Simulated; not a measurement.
# Ta2NbO3: one candidate of a structure search, part 3 of 3

Where does this trial cell of Ta2NbO3 go when cell and atoms are let free?

DFT PBE, scalar-relativistic, plane waves, PAW.

### 5 Spin check on a coarse mesh

Input file input.yaml:

```yaml
crystal:
  lattice:
    - [2.5539890797, 1.4745462827, 3.9677555783]
    - [-2.5539890797, 1.4745462827, 3.9677555783]
    - [0.0, -2.9490925653, 3.9677555783]
  atoms:
    - { symbol: Ta, position: [0.7763247362, 0.7763247362, 0.7763247362], spin: 1.0 }
    - { symbol: Ta, position: [0.2236752638, 0.2236752638, 0.2236752638], spin: 1.0 }
    - { symbol: Nb, position: [0.5, 0.5, 0.5] }
    - { symbol: O, position: [0.0, 0.5, 0.5] }
    - { symbol: O, position: [0.5, 0.0, 0.5] }
    - { symbol: O, position: [0.5, 0.5, 0.0] }
basis:
  ecutwfc: 420
kpoints:
  mp_grid: { grid: [6, 6, 6] }
hamiltonian:
  xc: pbe
scf:
  occupations: { method: gaussian, width: 0.1 }
  lower_state_search: "off"
output:
  forces: true
  stress: true
  eigenvalues: true
  populations: true
magnetization:
  spin_polarized: true
```

Launch:

```console
dft run input.yaml --threads 1 --pin off --max-ram 2560MiB --backend cpu --events-out ev --progress --plain --runs-dir out
```

Output, cut to the lines that bear on the results:

```text
[...]
SCF converged after 18 iterations
Magnetization: -0.0000 μB (28.5000 up, 28.5000 down)
Absolute magnetization: 0.0000 μB (∫|ρ↑−ρ↓|, with the PAW one-centre terms)
Spin contamination: 0.0000 ħ² per cell (⟨S²⟩ above its minimum at these occupations)
[...]
        0.000000      -0.000000      -0.134121
  P = ⅓ Tr σ = -0.0261 GPa (-0.261 kbar)
--- Band table (eV; the first three rows and the last of 64) ---
[...]
--- Löwdin populations: 6 sites ---
  site symbol       q [e]    m [muB]
     0     Ta     12.0712    -0.0000
     1     Ta     12.0712    -0.0000
     2     Nb     12.6670    -0.0000
     3      O      6.5818     0.0000
     4      O      6.5818     0.0000
     5      O      6.5818     0.0000
  spilling = 0.007813 (of n_electrons = 57.000000)
```

It took 11 s on 1 thread of Intel Xeon 6975P-C (Granite Rapids), shared host; peak memory 0.48 GiB.

Per atom:

| atom | Löwdin electrons |
| --- | --- |
| Ta1 | 12.07 |
| Ta2 | 12.07 |
| Nb3 | 12.67 |
| O4 | 6.58 |
| O5 | 6.58 |
| O6 | 6.58 |

The Löwdin counts miss 0.45 of the 57 electrons, which the atomic orbitals do not span, so they are no charges.

The same cell is solved with trial moments on Ta. The largest site moment that stays is 0.00 μB and the cell's total 0.00 μB. The workflow keeps spin only above 0.25 μB on a site, so the next run goes without spin.

### 6 Final relaxation

The end of the coarse run is made exact in the group found at a tolerance of 0.06 Å and reduced to its primitive cell.

Input file input.yaml:

```yaml
crystal:
  lattice:
    - [2.5539890797, 1.4745462827, 3.9677555783]
    - [-2.5539890797, 1.4745462827, 3.9677555783]
    - [0.0, -2.9490925653, 3.9677555783]
  atoms:
    - { symbol: Ta, position: [0.7763247362, 0.7763247362, 0.7763247362] }
    - { symbol: Ta, position: [0.2236752638, 0.2236752638, 0.2236752638] }
    - { symbol: Nb, position: [0.5, 0.5, 0.5] }
    - { symbol: O, position: [0.0, 0.5, 0.5] }
    - { symbol: O, position: [0.5, 0.0, 0.5] }
    - { symbol: O, position: [0.5, 0.5, 0.0] }
basis:
  ecutwfc: 420
kpoints:
  mp_grid: { grid: [12, 12, 12] }
hamiltonian:
  xc: pbe
scf:
  occupations: { method: gaussian, width: 0.1 }
output:
  forces: true
  stress: true
  eigenvalues: true
  write_density: true
  write_potential: true
  elf: true
  volumetric_format: npy
relax:
  adjacent_minimum: "off"
  f_tol: 0.01
  max_steps: 80
  cell: { stress_tol: 0.05 }
```

Launch:

```console
dft run input.yaml --threads 1 --pin off --max-ram 2560MiB --backend cpu --events-out ev --progress --plain --runs-dir out
```

Output:

```text
Warning: RAYON_NUM_THREADS=1 ignored (pool sized by the plan → 1); use --threads N
[... 10 set-up lines as earlier in the session ...]
Crystal: 6 atoms, lattice volume = 89.655 Å³
Basis set: ecut = 420 eV, 1771 PW (Γ), exchange–correlation on 72×72×72 points (8 copies of the dense FFT grid, shifted against one another)
Bands: 35, of which v1, the nominal top of the filled ones, is band 29 counted from 1 (28 counted from 0)
[... 1 set-up line as earlier in the session ...]
Space group: R-3m (ITA 166), of the structure as read, at distance tolerance 4.5e-5 Å
k-points: 189 of 1728
[... 10 set-up lines as earlier in the session ...]
SCF iter   1: F=—  HF=-26118.545571 eV  |F-HF|=—  |Δ(HF+E_count)|=         —  Δρ=9.91e-3  dr2=1.23e-1  ethr=1.77e-3  ⟨swp⟩=5.0  Hψ=26610  notcnv=0
preconditioner: auto → LDOS  [metal: Δε(μ)=0.004 eV  Ē_g=8.669 eV  σ=0.100 eV  W_gap=0.02  n_scr=20 (ndim 8)  ℏωp=22.5 eV  f_vac=0.042  D(μ)=3.28/eV (n_scr^D=26)  β→1.0]
SCF iter   2: F=—  HF=-26118.529498 eV  |F-HF|=—  |Δ(HF+E_count)|=   1.61e-2  Δρ=3.80e-3  dr2=1.50e-2  ethr=2.16e-4  ⟨swp⟩=2.8  Hψ=13522  notcnv=0  defer=216
SCF iter   3: F=—  HF=-26118.527382 eV  |F-HF|=—  |Δ(HF+E_count)|=   2.12e-3  Δρ=1.46e-3  dr2=2.38e-3  ethr=2.63e-5  ⟨swp⟩=2.0  Hψ=10797  notcnv=0  defer=216
SCF iter   4: F=—  HF=-26118.526996 eV  |F-HF|=—  |Δ(HF+E_count)|=   3.86e-4  Δρ=2.99e-4  dr2=1.43e-4  ethr=4.17e-6  ⟨swp⟩=2.0  Hψ=8923  notcnv=0  defer=216
SCF iter   5: F=—  HF=-26118.526981 eV  |F-HF|=—  |Δ(HF+E_count)|=   1.54e-5  Δρ=6.77e-5  dr2=2.79e-6  ethr=2.51e-7  ⟨swp⟩=2.1  Hψ=8878  notcnv=0  defer=216
SCF iter   6: F=—  HF=-26118.527016 eV  |F-HF|=—  |Δ(HF+E_count)|=   3.48e-5  Δρ=1.31e-5  dr2=1.25e-7  ethr=4.89e-9  ⟨swp⟩=2.1  Hψ=9938  notcnv=0  defer=173
SCF iter   7: F=-26118.527016 eV  HF=-26118.527016 eV  |F-HF|=5.07e-9  |Δ(HF+E_count)|=   1.12e-7  Δρ=2.84e-6  dr2=6.68e-9  ethr=1.75e-10  ⟨swp⟩=13.8  Hψ=45031  notcnv=0
SCF 1 converged in 7 iterations: F = -26118.527016 eV  dr2 = 6.68e-9
relax step   1: F+E_penalty+E_count = -26118.52701569 eV  Δ(F+E_penalty+E_count) = +0.000e0 eV  max|allowed force component| = 9.789e-3 eV/Å  Δτ_max = 0.0000 Å  P = -0.069 GPa  Ω = 89.655 Å³  (7 SCF iters, dr2 threshold 1.00e-7 eV, accepted)
Crystal: 6 atoms, lattice volume = 89.475 Å³
[... 2 set-up lines as earlier in the session ...]
iter 1 solved again at ethr=2.32e-7 eV; its pass at ethr=3.10e-3 eV (dr2=1.32e-4 eV) is discarded
SCF iter   1: F=—  HF=-26118.527513 eV  |F-HF|=—  |Δ(HF+E_count)|=         —  Δρ=4.99e-4  dr2=1.31e-4  ethr=2.32e-7  ⟨swp⟩=3.0  Hψ=36908  notcnv=0
preconditioner: auto → LDOS  [metal: Δε(μ)=0.010 eV  Ē_g=8.675 eV  σ=0.100 eV  W_gap=0.06  n_scr=20 (ndim 8)  ℏωp=22.6 eV  f_vac=0.044  D(μ)=3.49/eV (n_scr^D=26)  β→1.0]
SCF iter   2: F=—  HF=-26118.527517 eV  |F-HF|=—  |Δ(HF+E_count)|=   3.76e-6  Δρ=1.84e-4  dr2=3.14e-5  ethr=2.30e-7  ⟨swp⟩=2.0  Hψ=11473  notcnv=0
SCF iter   3: F=—  HF=-26118.527545 eV  |F-HF|=—  |Δ(HF+E_count)|=   2.82e-5  Δρ=7.04e-5  dr2=4.07e-6  ethr=5.51e-8  ⟨swp⟩=2.0  Hψ=11445  notcnv=0
SCF iter   4: F=—  HF=-26118.527545 eV  |F-HF|=—  |Δ(HF+E_count)|=   8.47e-9  Δρ=1.84e-5  dr2=2.94e-7  ethr=7.15e-9  ⟨swp⟩=2.0  Hψ=8979  notcnv=0
SCF iter   5: F=-26118.527545 eV  HF=-26118.527545 eV  |F-HF|=1.88e-8  |Δ(HF+E_count)|=   5.33e-8  Δρ=7.18e-6  dr2=4.64e-8  ethr=2.13e-10  ⟨swp⟩=9.9  Hψ=47213  notcnv=0
SCF 2 converged in 5 iterations: F = -26118.527545 eV  dr2 = 4.64e-8
relax step   2: F+E_penalty+E_count = -26118.52754536 eV  Δ(F+E_penalty+E_count) = -5.297e-4 eV  max|allowed force component| = 2.647e-2 eV/Å  Δτ_max = 0.0032 Å  P = +0.097 GPa  Ω = 89.475 Å³  energy of the carried Pulay correction = +4.345e-4 eV  (5 SCF iters, dr2 threshold 1.22e-7 eV, accepted)
Crystal: 6 atoms, lattice volume = 89.496 Å³
iter 1 solved again at ethr=1.22e-8 eV; its pass at ethr=3.10e-3 eV (dr2=6.95e-6 eV) is discarded
SCF iter   1: F=—  HF=-26118.527519 eV  |F-HF|=—  |Δ(HF+E_count)|=         —  Δρ=1.16e-4  dr2=6.31e-6  ethr=1.22e-8  ⟨swp⟩=3.1  Hψ=35765  notcnv=0
preconditioner: auto → LDOS  [metal: Δε(μ)=0.011 eV  Ē_g=8.673 eV  σ=0.100 eV  W_gap=0.06  n_scr=20 (ndim 8)  ℏωp=22.5 eV  f_vac=0.044  D(μ)=3.50/eV (n_scr^D=26)  β→1.0]
SCF iter   2: F=—  HF=-26118.527552 eV  |F-HF|=—  |Δ(HF+E_count)|=   3.30e-5  Δρ=4.59e-5  dr2=1.63e-6  ethr=1.11e-8  ⟨swp⟩=2.2  Hψ=11832  notcnv=0
SCF iter   3: F=-26118.527551 eV  HF=-26118.527551 eV  |F-HF|=4.14e-8  |Δ(HF+E_count)|=   3.40e-7  Δρ=1.06e-5  dr2=6.88e-8  ethr=2.85e-10  ⟨swp⟩=7.5  Hψ=46844  notcnv=0
SCF 3 converged in 3 iterations: F = -26118.527551 eV  dr2 = 6.88e-8
relax step   3: F+E_penalty+E_count = -26118.52755120 eV  Δ(F+E_penalty+E_count) = -5.833e-6 eV  max|allowed force component| = 9.277e-5 eV/Å  Δτ_max = 0.0002 Å  P = +0.026 GPa  Ω = 89.496 Å³  energy of the carried Pulay correction = +3.944e-4 eV  (3 SCF iters, dr2 threshold 1.62e-7 eV, accepted)
Initial wavefunctions: pseudopotential atomic-orbital guess (no wavefunctions were taken with the density)
iter 1 solved again at ethr=1.31e-7 eV; its pass at ethr=3.10e-3 eV (dr2=7.48e-5 eV) is discarded
SCF iter   1: F=—  HF=-26118.527118 eV  |F-HF|=—  |Δ(HF+E_count)|=         —  Δρ=2.01e-5  dr2=1.33e-7  ethr=1.31e-7  ⟨swp⟩=3.7  Hψ=44129  notcnv=0
SCF iter   2: F=—  HF=-26118.527152 eV  |F-HF|=—  |Δ(HF+E_count)|=   3.36e-5  Δρ=1.46e-5  dr2=1.40e-7  ethr=2.34e-10  ⟨swp⟩=2.7  Hψ=12629  notcnv=0
SCF iter   3: F=—  HF=-26118.527152 eV  |F-HF|=—  |Δ(HF+E_count)|=   3.18e-8  Δρ=1.84e-6  dr2=1.35e-9  ethr=2.34e-10  ⟨swp⟩=2.0  Hψ=9391  notcnv=0
SCF iter   4: F=—  HF=-26118.527152 eV  |F-HF|=—  |Δ(HF+E_count)|=   1.01e-9  Δρ=3.51e-7  dr2=1.00e-10  ethr=2.36e-12  ⟨swp⟩=2.0  Hψ=9782  notcnv=0
SCF iter   5: F=-26118.527152 eV  HF=-26118.527152 eV  |F-HF|=0.00e0  |Δ(HF+E_count)|=  3.64e-12  Δρ=1.20e-7  dr2=1.57e-11  ethr=1.00e-12  ⟨swp⟩=6.7  Hψ=32525  notcnv=0
SCF 4 converged in 5 iterations: F = -26118.527152 eV  dr2 = 1.57e-11
relax step   4: F+E_penalty+E_count = -26118.52715154 eV  Δ(F+E_penalty+E_count) = +3.997e-4 eV  max|allowed force component| = 2.952e-4 eV/Å  Δτ_max = 0.0000 Å  P = +0.018 GPa  Ω = 89.496 Å³  stress off target by 3.15e-2 GPa  SCF on the basis re-selected at this cell (its energy is not comparable with the rows above)  (5 SCF iters)
basis re-selected at this cell: Δ(F+E_penalty+E_count) = +3.997e-4 eV, ΔP = -0.008 GPa vs the last step (what re-selecting the basis moved, of the pressure what is left beyond the Pulay correction that the steps carried, after the strain that the cell walked since its last selection, with what the two solves' SCF thresholds leave and, on support functions, any second-order correction that the steps lacked; it is no measure of the basis error at this ecutwfc). This SCF's stress stands 3.15e-2 GPa from its target on what of the cell is left free (relax.cell.stress_tol is 5.00e-2 GPa) and its largest allowed force component is 2.95e-4 eV/Å (relax.f_tol is 1.00e-2 eV/Å): within both
SCF converged after 5 iterations
Free energy (F): -26118.527152 eV
Harris-Foulkes:  -26118.527152 eV  (|F-HF|=0.00e0)
Internal energy: -26118.509633 eV  (E = F + TS)
E sigma→0 (E₀):  -26118.518392 eV
Entropy (-TS):   -0.017519 eV (-2.920 meV/atom)
Fermi energy:    13.356156 eV
--- Per-component energies (eV) ---
  E_band       = -481.928043
  E_kinetic    = 1643.051261
  E_local      = -3650.345076  (includes V_loc(G=0)·N_el)
  E_nonlocal   = 291.907629
  E_hartree    = 1284.722415
  E_xc         = -828.975759
  E_vxc        = -897.091956  (∫ρ·V_xc dr)
  E_paw        = -20339.976573  (= ΣΔE_a)
  E_vpaw       = -438.902101  (= ΣTr[D̂ρ^β])
  E_aug_tail   = 0.007446  (compensation charges beyond the density's cutoff)
  E_ewald      = -4518.900976
  E_smearing   = -0.017519  (= −TS)
  E_closure    = 0.000000  (closes the sum)
  Σ components = -26118.527152   (vs F -26118.527152, Δ=0.00e0)
--- Forces (eV/Å), atoms counted from 1 ---
  atom   1  Ta    -0.00000000    -0.00000000    -0.00029522
  atom   2  Ta     0.00000000     0.00000000     0.00029522
  atom   3  Nb    -0.00000000     0.00000000     0.00000000
  atom   4  O     -0.00000000     0.00000000     0.00000000
  atom   5  O      0.00000000     0.00000000     0.00000000
  atom   6  O     -0.00000000     0.00000000    -0.00000000
  max |Σ_I F_I| component: 8.10e-18 eV/Å
--- Stress (GPa, compression-positive) ---
        0.031541       0.000000       0.000000
        0.000000       0.031541      -0.000000
        0.000000      -0.000000      -0.009637
  P = ⅓ Tr σ = 0.0178 GPa (0.178 kbar)
--- Band table (eV; the first three rows and the last of 189) ---
  k-point 0: bands = ["-55.5636", "-55.5491", "-42.4312", "-22.3229", "-22.2116", "-22.1579", "-22.1579", "-22.0000", "-22.0000", "-18.9337", "-18.2247", "-18.2247", "-7.0240", "-6.1391", "-6.1391", "5.3969", "6.3298", "6.3298", "6.9266", "6.9266", "7.0761", "9.2405", "9.7610", "9.7610", "10.4658", "11.5397", "11.5397", "13.4568", "13.4568", "13.7451", "14.4544", "14.4544", "14.6825", "14.6825", "15.0318"]
  k-point 1: bands = ["-55.5634", "-55.5493", "-42.4313", "-22.3213", "-22.2137", "-22.1563", "-22.1563", "-22.0019", "-22.0014", "-18.9336", "-18.2257", "-18.2244", "-7.0058", "-6.1459", "-6.1394", "5.4225", "6.3315", "6.3501", "6.8870", "6.9387", "7.0080", "9.3442", "9.6003", "9.7051", "10.3906", "11.5867", "11.6511", "13.4574", "13.4585", "13.7866", "14.4578", "14.5067", "14.7071", "14.7134", "15.0146"]
  k-point 2: bands = ["-55.5627", "-55.5500", "-42.4313", "-22.3164", "-22.2197", "-22.1519", "-22.1512", "-22.0071", "-22.0063", "-18.9336", "-18.2284", "-18.2233", "-6.9542", "-6.1664", "-6.1400", "5.4983", "6.3302", "6.3982", "6.7962", "6.8422", "6.9895", "9.1733", "9.5361", "9.6362", "10.2214", "11.6846", "11.9386", "13.3729", "13.4621", "13.8691", "14.4627", "14.6241", "14.7726", "14.9150", "15.0291"]
  k-point 188: bands = ["-55.5627", "-55.5500", "-42.4312", "-22.3072", "-22.2419", "-22.1079", "-22.1079", "-22.0561", "-22.0561", "-18.9448", "-18.2241", "-18.2241", "-6.7183", "-6.0448", "-6.0448", "4.8101", "5.3650", "6.3061", "6.3061", "6.6420", "6.6420", "8.8188", "8.8188", "10.5046", "11.9652", "12.3125", "12.3125", "12.3255", "12.7445", "12.7445", "15.6602", "15.6602", "16.0374", "16.2618", "16.2618"]
--- Relaxed structure (3 steps of the walk, 3 accepted, 1 SCFs on fresh bases) ---
  F+E_penalty+E_count = -26118.52715154 eV   max|allowed force component| = 2.952e-4 eV/Å   (the final SCF, on the basis selected at the relaxed cell)
  cell:  # Å, volume = 89.4957 Å³
    - [2.554021217694361, 1.4745648375684919, 3.9606161757679934]
    - [-2.554021217694361, 1.4745648375684919, 3.9606161757679934]
    - [-2.663086193810986e-34, -2.9491296750870735, 3.9606161757865754]
  atoms:
    - { symbol: Ta, position: [0.7766045063355276, 0.7766045063355276, 0.7766045063355276] }
    - { symbol: Ta, position: [0.2233954936644723, 0.2233954936644723, 0.22339549366447234] }
    - { symbol: Nb, position: [0.5, 0.5, 0.5] }
    - { symbol: O, position: [0.0, 0.5, 0.5] }
    - { symbol: O, position: [0.5, 0.0, 0.5] }
    - { symbol: O, position: [0.5, 0.5, 5.551115123125783e-17] }
```

It took 64 s on 1 thread of Intel Xeon 6975P-C (Granite Rapids), shared host; peak memory 0.73 GiB.

The steps of the relaxation:

| step | energy from step 1 (eV/cell) | largest force component (eV/Å) | pressure (GPa) | volume (Å³) |
| --- | --- | --- | --- | --- |
| 1 | 0.0000 | 0.0098 | -0.07 | 89.65 |
| 2 | -0.0005 | 0.0265 | 0.10 | 89.48 |
| 3 | -0.0005 | 0.0001 | 0.03 | 89.50 |
| 4 | -0.0001 | 0.0003 | 0.02 | 89.50 |

Step 1 is the start. Step 4 repeats the geometry before it on a plane-wave basis chosen anew for that cell, so its energy need not be comparable with the rows above.

Lengths and angles in the start's conventional setting:

|  | before | after | change |
| --- | --- | --- | --- |
| a (Å) | 5.108 | 5.108 | 0.0 % |
| b (Å) | 5.108 | 5.108 | 0.0 % |
| c (Å) | 11.903 | 11.882 | -0.2 % |
| volume (Å³/atom) | 14.94 | 14.92 | -0.2 % |
| shortest distance (Å) | 1.969 | 1.970 | 0.0 % |
| space group (0.01 Å) | R-3m | R-3m | same |

Forces and stress were held to the start's 12 operations: a distortion of lower symmetry was not tested.

Axes a, b and c in the maps are those of this run's conventional cell (a, b, c = 5.108, 5.108, 11.882 Å).

Density in a lattice plane of the grid's cell (edges 5.11 and 11.88 Å, at 0.000 of the third edge), which holds Ta and Nb and O.

Ten even steps from ' ' (0.01 e/Å³) to '@' (7.54 e/Å³):
```
        ..::..      
                    
..                  
++==              ==
++==              ==
..                  
                    
                    
==::              ::
++++              ++
==::              ::
                    
                    
..                  
++==              ==
++==              ==
..                  
                    
        ..::..      
        ==@@==      
```
Columns run along the first of these edges and rows up along the second, over one cell in 10 and 20 even steps from the bottom left corner. Atoms in the plane (fractional): Ta at (0.00, 0.78), Ta at (1.00, 0.22), Nb at (1.00, 0.50), O at (0.50, 0.00).

ELF in the same plane.

Values, 12 rows by 6 columns:
```
0.04 0.20 0.19 0.40 0.19 0.20
0.77 0.25 0.68 0.50 0.68 0.25
0.39 0.36 0.19 0.12 0.19 0.36
0.08 0.63 0.74 0.04 0.74 0.63
0.39 0.07 0.19 0.13 0.19 0.07
0.05 0.60 0.67 0.54 0.67 0.60
0.39 0.07 0.19 0.13 0.19 0.07
0.08 0.63 0.74 0.04 0.74 0.63
0.39 0.36 0.19 0.12 0.19 0.36
0.77 0.25 0.68 0.50 0.68 0.25
0.04 0.20 0.19 0.40 0.19 0.20
0.01 0.02 0.73 0.24 0.73 0.02
```
Columns run along the first of these edges and rows up along the second, over one cell in 6 and 12 even steps from the bottom left corner. Atoms in the plane (fractional): Ta at (0.00, 0.78), Ta at (1.00, 0.22), Nb at (1.00, 0.50), O at (0.50, 0.00).

Both are smooth fields of the valence electrons: close to the nuclei they are not physical.

Maxima of ELF outside the ion cores: 0.84 in the shell around O, 0.6 Å from O; 0.70 between the atoms, 1.7 Å from Ta.

### 7 Summary of results

What follows sums up all 3 parts. Changes of volume or cell count from the first structure of part 1.

| quantity | value |
| --- | --- |
| symmetry at the end (tolerance 0.05 Å) | space group R-3m (No. 166) |
| conventional cell | a = 5.108 Å, b = 5.108 Å, c = 11.882 Å, α = 90.00°, β = 90.00°, γ = 120.00° |
| volume | 14.92 Å³/atom |
| energy over the elements (uncorrected; H, N, O, F and Cl as molecules) | -1.14 eV/atom |
| gap on the mesh | none (metal) |

The space group R-3m (No. 166) is kept, and the volume per atom grows by 12.6 % from the first guess. It lies below the elements, which doesn't yet make it stable: competing phases were not computed in this session. No finished test with a distortion of lower symmetry is shown, so the end may be a saddle point. Spin-orbit coupling is left out for Ta. A spin-polarised run here lost its starting moments, which speaks against magnetism, though one start doesn't rule it out. Other magnetic orders were not searched.
